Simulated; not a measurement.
# HfTeSe: what a guessed cell relaxes into, part 4 of 4

Aim: relax a trial structure of HfTeSe and see where it ends.

DFT PBE, scalar-relativistic, plane waves, PAW. Earlier steps stand in the parts before.

## (5) Final relaxation

The end of the coarse run is made exact in the group found at a tolerance of 0.06 Å and reduced to its primitive cell.

File input.yaml:

```yaml
crystal:
  lattice:
    - [4.4119271872, 0.0, 0.0]
    - [0.0, 4.4119271872, 0.0]
    - [0.0, 0.0, 7.4269740928]
  atoms:
    - { symbol: Hf, position: [0.0, 0.5, 0.2208213572] }
    - { symbol: Hf, position: [0.5, 0.0, 0.7791786428] }
    - { symbol: Te, position: [0.0, 0.5, 0.6244443424] }
    - { symbol: Te, position: [0.5, 0.0, 0.3755556576] }
    - { symbol: Se, position: [0.0, 0.0, 0.0] }
    - { symbol: Se, position: [0.5, 0.5, 0.0] }
basis:
  ecutwfc: 420
kpoints:
  mp_grid: { grid: [8, 8, 6] }
hamiltonian:
  xc: pbe
scf:
  occupations: { method: gaussian, width: 0.02 }
output:
  forces: true
  stress: true
  eigenvalues: true
relax:
  adjacent_minimum: "off"
  f_tol: 0.01
  max_steps: 80
  cell: { stress_tol: 0.05 }
```

The run is started by

```sh
$ dft run input.yaml --threads 1 --pin off --max-ram 2560MiB --backend cpu --events-out ev --progress --plain --runs-dir out
```

The program printed:

```text
Warning: RAYON_NUM_THREADS=1 ignored (pool sized by the plan → 1); use --threads N
Engine: dft, x86_64-unknown-linux-gnu
Pseudopotentials: kind: paw
Pseudopotential: Hf, paw, valence charge 26, recommended cutoff 420 eV (normal), Hf.paw
Pseudopotential: Te, paw, valence charge 16, recommended cutoff 420 eV (normal), Te.paw
Pseudopotential: Se, paw, valence charge 16, recommended cutoff 420 eV (normal), Se.paw
Functional definition: PBE
  parameter kappa = 0.804
  parameter beta = 0.06672455060314922
  exchange = pbe_x(kappa = kappa, mu = beta*pi^2/3)
  correlation = pbe_c(beta = beta)
Crystal: 6 atoms, lattice volume = 144.567 Å³
Basis set: ecut = 420 eV, 2857 PW (Γ), exchange–correlation on 60×60×100 points (8 copies of the dense FFT grid, shifted against one another)
Bands: 70, of which v1, the nominal top of the filled ones, is band 58 counted from 1 (57 counted from 0)
Symmetry: 16 space group operations
Space group: P4/nmm (ITA 129), of the structure as read, at distance tolerance 5.2e-5 Å
k-points: 60 of 384
Non-local potential: Hf, projectors of the file, l = 0: 3, l = 1: 2, l = 2: 2, l = 3: 3
Non-local potential: Te, projectors of the file, l = 0: 2, l = 1: 2, l = 2: 2, l = 3: 2
Non-local potential: Se, projectors of the file, l = 0: 2, l = 1: 2, l = 2: 3, l = 3: 1
PAW form: soft (Blöchl's): semilocal exchange-correlation on the pseudo side does not see the compensation charge
PAW one-centre angular grid: Hf, 590 points (default); XC on 64 Gauss nodes
PAW one-centre angular grid: Te, 590 points (default); XC on 64 Gauss nodes
PAW one-centre angular grid: Se, 590 points (default); XC on 64 Gauss nodes
Initial density: superposition of atomic densities (neutral atoms: chi_scale 0, normalization atom), corrected by the library's trained network
Initial wavefunctions: pseudopotential atomic-orbital guess
Functional: x = pbe(κ = 0.804, μ = 0.2195149727645171), c = pbe(β = 0.06672455060314922)
SCF iter   1: F=—  HF=-56345.642069 eV  |F-HF|=—  |Δ(HF+E_count)|=         —  Δρ=3.53e-3  dr2=1.69e-2  ethr=1.77e-3  ⟨swp⟩=5.9  Hψ=14125  notcnv=0  defer=5
preconditioner: auto → Resta (q_TF=auto, 2.630 Å⁻¹)  ε∞=5.1  [insulator: Δε(μ)=0.522 eV  Ē_g=11.787 eV  σ=0.020 eV  W_gap=1.00  n_scr=38 (ndim 8)  ℏωp=23.9 eV  f_vac=0.002  D(μ)=0.00/eV (n_scr^D=0)  ε∞_Penn≈5.1]
SCF iter   2: F=—  HF=-56345.646299 eV  |F-HF|=—  |Δ(HF+E_count)|=   4.23e-3  Δρ=2.06e-3  dr2=5.34e-3  ethr=1.45e-5  ⟨swp⟩=2.0  Hψ=6462  notcnv=0  defer=340
SCF iter   3: F=—  HF=-56345.648846 eV  |F-HF|=—  |Δ(HF+E_count)|=   2.55e-3  Δρ=3.25e-4  dr2=1.93e-4  ethr=4.60e-6  ⟨swp⟩=2.0  Hψ=6091  notcnv=0  defer=340
SCF iter   4: F=—  HF=-56345.648888 eV  |F-HF|=—  |Δ(HF+E_count)|=   4.28e-5  Δρ=1.04e-4  dr2=1.57e-5  ethr=1.67e-7  ⟨swp⟩=2.0  Hψ=7220  notcnv=0  defer=340
SCF iter   5: F=—  HF=-56345.648802 eV  |F-HF|=—  |Δ(HF+E_count)|=   8.60e-5  Δρ=5.42e-5  dr2=3.59e-6  ethr=1.35e-8  ⟨swp⟩=2.0  Hψ=7338  notcnv=0  defer=340
SCF iter   6: F=—  HF=-56345.648804 eV  |F-HF|=—  |Δ(HF+E_count)|=   1.77e-6  Δρ=2.29e-5  dr2=7.39e-7  ethr=3.09e-9  ⟨swp⟩=2.0  Hψ=7340  notcnv=0  defer=340
SCF iter   7: F=—  HF=-56345.648804 eV  |F-HF|=—  |Δ(HF+E_count)|=   2.99e-7  Δρ=8.50e-6  dr2=1.12e-7  ethr=6.37e-10  ⟨swp⟩=2.0  Hψ=7218  notcnv=0  defer=340
SCF iter   8: F=-56345.648805 eV  HF=-56345.648805 eV  |F-HF|=3.46e-9  |Δ(HF+E_count)|=   9.84e-8  Δρ=2.56e-6  dr2=1.15e-8  ethr=8.62e-11  ⟨swp⟩=8.9  Hψ=18168  notcnv=0
SCF 1 converged in 8 iterations: F = -56345.648805 eV  dr2 = 1.15e-8
relax step   1: F+E_penalty+E_count = -56345.64880451 eV  Δ(F+E_penalty+E_count) = +0.000e0 eV  max|allowed force component| = 1.755e-2 eV/Å  Δτ_max = 0.0000 Å  P = -0.030 GPa  Ω = 144.567 Å³  (8 SCF iters, dr2 threshold 1.00e-7 eV, accepted)
Crystal: 6 atoms, lattice volume = 144.380 Å³
Initial density: handed on by an earlier stage of this run
Initial wavefunctions: those handed on with the density
iter 1 solved again at ethr=5.36e-7 eV; its pass at ethr=3.10e-3 eV (dr2=6.21e-4 eV) is discarded
SCF iter   1: F=—  HF=-56345.648982 eV  |F-HF|=—  |Δ(HF+E_count)|=         —  Δρ=4.88e-4  dr2=5.98e-4  ethr=5.36e-7  ⟨swp⟩=2.7  Hψ=16425  notcnv=0
preconditioner: auto → Resta (q_TF=auto, 2.631 Å⁻¹)  ε∞=5.1  [insulator: Δε(μ)=0.472 eV  Ē_g=11.780 eV  σ=0.020 eV  W_gap=1.00  n_scr=38 (ndim 8)  ℏωp=23.9 eV  f_vac=0.003  D(μ)=0.00/eV (n_scr^D=0)  ε∞_Penn≈5.1]
SCF iter   2: F=—  HF=-56345.648884 eV  |F-HF|=—  |Δ(HF+E_count)|=   9.76e-5  Δρ=2.27e-4  dr2=1.35e-4  ethr=5.16e-7  ⟨swp⟩=1.5  Hψ=4250  notcnv=0
SCF iter   3: F=—  HF=-56345.648854 eV  |F-HF|=—  |Δ(HF+E_count)|=   3.04e-5  Δρ=4.46e-5  dr2=5.12e-6  ethr=1.16e-7  ⟨swp⟩=2.0  Hψ=4876  notcnv=0
SCF iter   4: F=—  HF=-56345.648752 eV  |F-HF|=—  |Δ(HF+E_count)|=   1.02e-4  Δρ=1.98e-5  dr2=3.50e-7  ethr=4.42e-9  ⟨swp⟩=2.0  Hψ=7680  notcnv=0
SCF iter   5: F=—  HF=-56345.648752 eV  |F-HF|=—  |Δ(HF+E_count)|=   5.11e-7  Δρ=7.78e-6  dr2=6.39e-8  ethr=3.01e-10  ⟨swp⟩=2.1  Hψ=7682  notcnv=0
SCF iter   6: F=-56345.648752 eV  HF=-56345.648752 eV  |F-HF|=4.61e-9  |Δ(HF+E_count)|=   1.55e-8  Δρ=1.79e-6  dr2=5.65e-9  ethr=1.66e-11  ⟨swp⟩=5.9  Hψ=18138  notcnv=0
SCF 2 converged in 6 iterations: F = -56345.648752 eV  dr2 = 5.65e-9
relax step   2: F+E_penalty+E_count = -56345.64875165 eV  Δ(F+E_penalty+E_count) = +5.286e-5 eV  max|allowed force component| = 3.853e-2 eV/Å  Δτ_max = 0.0039 Å  P = +0.025 GPa  Ω = 144.380 Å³  energy of the carried Pulay correction = +3.215e-5 eV  (6 SCF iters, dr2 threshold 1.93e-8 eV, rejected (line search))
Crystal: 6 atoms, lattice volume = 144.479 Å³
iter 1 solved again at ethr=1.99e-7 eV; its pass at ethr=3.10e-3 eV (dr2=2.31e-4 eV) is discarded
SCF iter   1: F=—  HF=-56345.649054 eV  |F-HF|=—  |Δ(HF+E_count)|=         —  Δρ=3.01e-4  dr2=2.23e-4  ethr=1.99e-7  ⟨swp⟩=2.6  Hψ=15588  notcnv=0
preconditioner: auto → Resta (q_TF=auto, 2.630 Å⁻¹)  ε∞=5.1  [insulator: Δε(μ)=0.502 eV  Ē_g=11.780 eV  σ=0.020 eV  W_gap=1.00  n_scr=38 (ndim 8)  ℏωp=23.9 eV  f_vac=0.003  D(μ)=0.00/eV (n_scr^D=0)  ε∞_Penn≈5.1]
SCF iter   2: F=—  HF=-56345.649019 eV  |F-HF|=—  |Δ(HF+E_count)|=   3.49e-5  Δρ=1.38e-4  dr2=4.79e-5  ethr=1.92e-7  ⟨swp⟩=1.6  Hψ=4264  notcnv=0
SCF iter   3: F=—  HF=-56345.648909 eV  |F-HF|=—  |Δ(HF+E_count)|=   1.10e-4  Δρ=2.76e-5  dr2=1.88e-6  ethr=4.13e-8  ⟨swp⟩=2.0  Hψ=4699  notcnv=0
SCF iter   4: F=—  HF=-56345.648909 eV  |F-HF|=—  |Δ(HF+E_count)|=   8.11e-7  Δρ=8.77e-6  dr2=7.18e-8  ethr=1.62e-9  ⟨swp⟩=2.0  Hψ=6360  notcnv=0
SCF iter   5: F=—  HF=-56345.648909 eV  |F-HF|=—  |Δ(HF+E_count)|=   7.60e-8  Δρ=3.79e-6  dr2=1.72e-8  ethr=6.19e-11  ⟨swp⟩=2.0  Hψ=7684  notcnv=0
SCF iter   6: F=—  HF=-56345.648909 eV  |F-HF|=—  |Δ(HF+E_count)|=  7.13e-10  Δρ=1.21e-6  dr2=2.27e-9  ethr=1.48e-11  ⟨swp⟩=2.0  Hψ=7680  notcnv=0
SCF iter   7: F=—  HF=-56345.648909 eV  |F-HF|=—  |Δ(HF+E_count)|=  5.82e-11  Δρ=3.94e-7  dr2=2.28e-10  ethr=1.96e-12  ⟨swp⟩=2.0  Hψ=7560  notcnv=0
SCF iter   8: F=-56345.648909 eV  HF=-56345.648909 eV  |F-HF|=2.18e-11  |Δ(HF+E_count)|=  1.02e-10  Δρ=1.38e-7  dr2=3.44e-11  ethr=1.00e-12  ⟨swp⟩=5.0  Hψ=15341  notcnv=0
SCF 3 converged in 8 iterations: F = -56345.648909 eV  dr2 = 3.44e-11
relax step   3: F+E_penalty+E_count = -56345.64890858 eV  Δ(F+E_penalty+E_count) = -1.041e-4 eV  max|allowed force component| = 2.124e-3 eV/Å  Δτ_max = 0.0013 Å  P = -0.001 GPa  Ω = 144.479 Å³  energy of the carried Pulay correction = +1.520e-5 eV  (8 SCF iters, accepted)
Initial wavefunctions: pseudopotential atomic-orbital guess (no wavefunctions were taken with the density)
iter 1 solved again at ethr=4.80e-8 eV; its pass at ethr=3.10e-3 eV (dr2=5.57e-5 eV) is discarded
SCF iter   1: F=—  HF=-56345.648987 eV  |F-HF|=—  |Δ(HF+E_count)|=         —  Δρ=1.14e-6  dr2=5.71e-10  ethr=4.80e-8  ⟨swp⟩=4.0  Hψ=27437  notcnv=0
eigensolver tolerance schedule: the retry pair's looser diagonalisation over-reported the residual by 97415.06 of it (diagonalisation noise at an unbounded share of the residual, at the tolerance the schedule requests for it); recorded, not acted on — ethr = c·dr2/N_el stays at c = 1.0e-1
preconditioner: auto → Resta (q_TF=auto, 2.630 Å⁻¹)  ε∞=5.1  [insulator: Δε(μ)=0.499 eV  Ē_g=11.779 eV  σ=0.020 eV  W_gap=1.00  n_scr=38 (ndim 8)  ℏωp=23.9 eV  f_vac=0.003  D(μ)=0.00/eV (n_scr^D=0)  ε∞_Penn≈5.1]
SCF iter   2: F=—  HF=-56345.648895 eV  |F-HF|=—  |Δ(HF+E_count)|=   9.17e-5  Δρ=6.35e-7  dr2=1.75e-10  ethr=1.00e-12  ⟨swp⟩=3.4  Hψ=11153  notcnv=0
iter 3 did not close the SCF: its close was put off for the readings that it lacked (scf_convergence_deferred on its scf_iter line)
SCF iter   3: F=-56345.648895 eV  HF=-56345.648895 eV  |F-HF|=7.28e-11  |Δ(HF+E_count)|=  1.24e-10  Δρ=3.57e-7  dr2=4.70e-11  ethr=1.00e-12  ⟨swp⟩=1.0  Hψ=4201  notcnv=0
iter 4 did not close the SCF: its close was put off for the readings that it lacked (scf_convergence_deferred on its scf_iter line)
SCF iter   4: F=-56345.648895 eV  HF=-56345.648895 eV  |F-HF|=7.28e-12  |Δ(HF+E_count)|=  8.00e-11  Δρ=6.24e-8  dr2=3.05e-12  ethr=1.00e-12  ⟨swp⟩=1.0  Hψ=4200  notcnv=0
iter 5 did not close the SCF: its close was put off for the readings that it lacked (scf_convergence_deferred on its scf_iter line)
SCF iter   5: F=-56345.648895 eV  HF=-56345.648895 eV  |F-HF|=1.46e-11  |Δ(HF+E_count)|=  7.28e-12  Δρ=2.17e-8  dr2=6.93e-13  ethr=1.00e-12  ⟨swp⟩=1.0  Hψ=4200  notcnv=0
iter 6 did not close the SCF: its close was put off for the readings that it lacked (scf_convergence_deferred on its scf_iter line)
SCF iter   6: F=-56345.648895 eV  HF=-56345.648895 eV  |F-HF|=1.46e-11  |Δ(HF+E_count)|=  1.46e-11  Δρ=6.93e-9  dr2=6.43e-14  ethr=1.00e-12  ⟨swp⟩=1.0  Hψ=4200  notcnv=0
SCF iter   7: F=-56345.648895 eV  HF=-56345.648895 eV  |F-HF|=7.28e-12  |Δ(HF+E_count)|=  7.28e-12  Δρ=2.51e-9  dr2=5.00e-15  ethr=1.00e-12  ⟨swp⟩=2.0  Hψ=11785  notcnv=0
SCF 4 converged in 7 iterations: F = -56345.648895 eV  dr2 = 5.00e-15
relax step   4: F+E_penalty+E_count = -56345.64889516 eV  Δ(F+E_penalty+E_count) = +1.342e-5 eV  max|allowed force component| = 2.121e-3 eV/Å  Δτ_max = 0.0000 Å  P = -0.001 GPa  Ω = 144.479 Å³  stress off target by 1.89e-2 GPa  SCF on the basis re-selected at this cell (its energy is not comparable with the rows above)  (7 SCF iters)
basis re-selected at this cell: Δ(F+E_penalty+E_count) = +1.342e-5 eV, ΔP = +0.000 GPa vs the last step (what re-selecting the basis moved, of the pressure what is left beyond the Pulay correction that the steps carried, after the strain that the cell walked since its last selection, with what the two solves' SCF thresholds leave and, on support functions, any second-order correction that the steps lacked; it is no measure of the basis error at this ecutwfc). This SCF's stress stands 1.89e-2 GPa from its target on what of the cell is left free (relax.cell.stress_tol is 5.00e-2 GPa) and its largest allowed force component is 2.12e-3 eV/Å (relax.f_tol is 1.00e-2 eV/Å): within both
SCF converged after 7 iterations
Free energy (F): -56345.648895 eV
Harris-Foulkes:  -56345.648895 eV  (|F-HF|=7.28e-12)
Internal energy: -56345.648895 eV  (E = F + TS)
E sigma→0 (E₀):  -56345.648895 eV
Fermi energy:    14.100819 eV
--- Per-component energies (eV) ---
  E_band       = -1246.380553
  E_kinetic    = 1441.562345
  E_local      = -18947.380686  (includes V_loc(G=0)·N_el)
  E_nonlocal   = -4302.158773
  E_hartree    = 9482.366716
  E_xc         = -1056.911221
  E_vxc        = -937.322758  (∫ρ·V_xc dr)
  E_paw        = -26998.160951  (= ΣΔE_a)
  E_vpaw       = 2534.187492  (= ΣTr[D̂ρ^β])
  E_aug_tail   = -0.001604  (compensation charges beyond the density's cutoff)
  E_ewald      = -15964.964722
  E_smearing   = -0.000000  (= −TS)
  E_closure    = -0.000000  (closes the sum)
  Σ components = -56345.648895   (vs F -56345.648895, Δ=0.00e0)
--- Forces (eV/Å), atoms counted from 1 ---
  atom   1  Hf     0.00000000     0.00000000    -0.00035978
  atom   2  Hf    -0.00000000     0.00000000     0.00035978
  atom   3  Te     0.00000000     0.00000000     0.00212113
  atom   4  Te    -0.00000000    -0.00000000    -0.00212113
  atom   5  Se    -0.00000000    -0.00000000     0.00000000
  atom   6  Se     0.00000000     0.00000000    -0.00000000
  max |Σ_I F_I| component: 4.34e-19 eV/Å
--- Stress (GPa, compression-positive) ---
       -0.010234      -0.000000      -0.000000
       -0.000000      -0.010234       0.000000
       -0.000000       0.000000       0.018885
  P = ⅓ Tr σ = -0.0005 GPa (-0.005 kbar)
--- Band table (eV; the first three rows and the last of 60) ---
  k-point 0: bands = ["-49.2235", "-49.2233", "-33.8340", "-33.8337", "-33.8337", "-33.8316", "-33.8316", "-33.8296", "-33.8285", "-33.8271", "-33.8227", "-33.8159", "-22.7156", "-22.7118", "-22.7109", "-22.7106", "-22.7106", "-22.7069", "-22.7041", "-22.7041", "-22.7020", "-22.7012", "-17.8553", "-17.8553", "-17.8491", "-17.8491", "-17.8069", "-17.7838", "-0.8455", "0.7291", "0.7862", "0.7862", "0.7877", "0.7877", "0.8024", "0.8045", "0.8047", "0.8053", "0.8110", "0.8110", "0.8137", "0.8137", "0.8193", "1.8656", "2.1535", "3.3726", "8.4921", "8.6716", "8.6716", "10.1237", "10.7348", "10.9529", "10.9529", "12.5287", "12.5287", "12.7606", "13.7077", "13.7077", "14.3495", "14.4033", "14.6233", "15.0535", "15.1589", "16.5409", "16.5409", "17.3887", "17.7248", "18.2692", "18.4255", "18.4255"]
  k-point 1: bands = ["-49.2235", "-49.2233", "-33.8340", "-33.8337", "-33.8337", "-33.8316", "-33.8316", "-33.8296", "-33.8285", "-33.8271", "-33.8227", "-33.8158", "-22.7156", "-22.7118", "-22.7109", "-22.7106", "-22.7106", "-22.7069", "-22.7041", "-22.7041", "-22.7020", "-22.7012", "-17.8551", "-17.8551", "-17.8493", "-17.8493", "-17.8060", "-17.7847", "-0.8300", "0.7292", "0.7862", "0.7862", "0.7876", "0.7876", "0.8024", "0.8045", "0.8050", "0.8053", "0.8111", "0.8111", "0.8136", "0.8136", "0.8182", "1.8657", "2.0433", "3.4971", "8.4335", "8.6682", "8.6682", "10.1104", "10.7617", "10.9150", "10.9150", "12.6496", "12.6496", "12.6990", "13.6905", "13.6905", "14.4211", "14.4592", "14.5080", "15.0275", "15.3531", "16.4906", "16.4906", "17.6220", "17.8593", "17.8884", "18.0902", "18.0902"]
  k-point 2: bands = ["-49.2235", "-49.2233", "-33.8340", "-33.8337", "-33.8337", "-33.8316", "-33.8316", "-33.8296", "-33.8285", "-33.8271", "-33.8227", "-33.8158", "-22.7156", "-22.7118", "-22.7109", "-22.7106", "-22.7106", "-22.7069", "-22.7041", "-22.7041", "-22.7020", "-22.7012", "-17.8547", "-17.8547", "-17.8497", "-17.8497", "-17.8040", "-17.7867", "-0.7977", "0.7292", "0.7863", "0.7863", "0.7876", "0.7876", "0.8025", "0.8044", "0.8052", "0.8061", "0.8113", "0.8113", "0.8134", "0.8134", "0.8151", "1.8612", "1.8661", "3.7096", "8.3000", "8.6614", "8.6614", "10.0844", "10.8479", "10.8479", "10.9668", "12.2535", "12.9394", "12.9394", "13.5944", "13.5944", "14.4619", "14.6772", "14.7183", "14.9706", "15.7722", "16.4582", "16.4582", "17.2825", "17.5045", "17.5045", "17.5441", "18.4106"]
  k-point 59: bands = ["-49.2232", "-49.2232", "-33.8336", "-33.8336", "-33.8329", "-33.8329", "-33.8313", "-33.8313", "-33.8249", "-33.8249", "-33.8211", "-33.8211", "-22.7127", "-22.7127", "-22.7115", "-22.7115", "-22.7070", "-22.7070", "-22.7037", "-22.7037", "-22.7029", "-22.7029", "-17.8722", "-17.8722", "-17.8621", "-17.8621", "-17.7901", "-17.7901", "0.5539", "0.5539", "0.7870", "0.7870", "0.7991", "0.7991", "0.8017", "0.8017", "0.8070", "0.8070", "0.8099", "0.8099", "0.8122", "0.8122", "0.8889", "0.8889", "3.1042", "3.1042", "7.2951", "7.2951", "8.8862", "8.8862", "10.6874", "10.6874", "11.7531", "11.7531", "12.0576", "12.0576", "13.3880", "13.3880", "14.5949", "14.5949", "15.7543", "15.7543", "16.6404", "16.6404", "17.5045", "17.5045", "17.5373", "17.5373", "18.1324", "18.1324"]
--- Relaxed structure (3 steps of the walk, 2 accepted, 1 SCFs on fresh bases) ---
  F+E_penalty+E_count = -56345.64889516 eV   max|allowed force component| = 2.121e-3 eV/Å   (the final SCF, on the basis selected at the relaxed cell)
  cell:  # Å, volume = 144.4785 Å³
    - [4.409377332209024, -4.0474917304662747e-35, -2.8332442113263923e-34]
    - [-4.0474917304662747e-35, 4.409377332209024, -5.059364663082843e-36]
    - [-4.769442119794167e-34, -8.51686092820387e-36, 7.4310266189352525]
  atoms:
    - { symbol: Hf, position: [1.4550934793112593e-35, 0.5, 0.22100147944589282] }
    - { symbol: Hf, position: [0.5, -3.3409558876152446e-52, 0.7789985205541072] }
    - { symbol: Te, position: [-4.001507068105964e-35, 0.5, 0.624277640601963] }
    - { symbol: Te, position: [0.5, -6.681911775230489e-52, 0.375722359398037] }
    - { symbol: Se, position: [2.5464135887947044e-35, 0.0, -5.618503795353661e-35] }
    - { symbol: Se, position: [0.5, 0.5, 2.160962998212946e-35] }
```

Wall time 5.4 min (1 thread of Intel Xeon at 2.50GHz (Skylake/Cascade Lake), shared host); peak memory 0.76 GiB.

The steps of the relaxation:

| step | E - E(step 1) (eV/cell) | largest force component (eV/Å) | pressure (GPa) | volume (Å³) |
| --- | --- | --- | --- | --- |
| 1 | 0.0000 | 0.0175 | -0.03 | 144.57 |
| 2 | 0.0001 | 0.0385 | 0.02 | 144.38 |
| 3 | -0.0001 | 0.0021 | 0.00 | 144.48 |
| 4 | -0.0001 | 0.0021 | 0.00 | 144.48 |

Step 1 is the start. Step 4 repeats the geometry before it on a plane-wave basis chosen anew for that cell, so its energy need not be comparable with the rows above. Step 2 was tried and not accepted.

|  | before | after | change |
| --- | --- | --- | --- |
| a (Å) | 4.412 | 4.409 | -0.1 % |
| b (Å) | 4.412 | 4.409 | -0.1 % |
| c (Å) | 7.427 | 7.431 | +0.1 % |
| volume (Å³/atom) | 24.09 | 24.08 | -0.1 % |
| shortest distance (Å) | 2.749 | 2.749 | 0.0 % |
| space group (0.01 Å) | P4/nmm | P4/nmm | same |

The run keeps the 16 symmetry operations of the start, so it could not have lowered the symmetry.

## (6) Summary of results

This closing draws on all 4 parts. Changes of volume or cell count from the first structure of part 1.

| quantity | value |
| --- | --- |
| symmetry at the end (tolerance 0.02 Å) | space group P4/nmm (No. 129) |
| conventional cell | a = 4.409 Å, b = 4.409 Å, c = 7.431 Å, α = 90.00°, β = 90.00°, γ = 90.00° |
| volume | 24.08 Å³/atom |
| energy over the elements | -0.81 eV/atom |
| gap on the mesh | 0.50 eV |

**Reading.** The space group P4/nmm (No. 129) is kept, and the volume per atom grows by 0.7 % from the first guess. A negative formation energy is needed for stability but isn't enough; other structures and compounds were not set against it here. No finished test with a distortion of lower symmetry is shown, so the end may be a saddle point. Spin-orbit coupling is left out, which matters for the bands of Hf, Te.
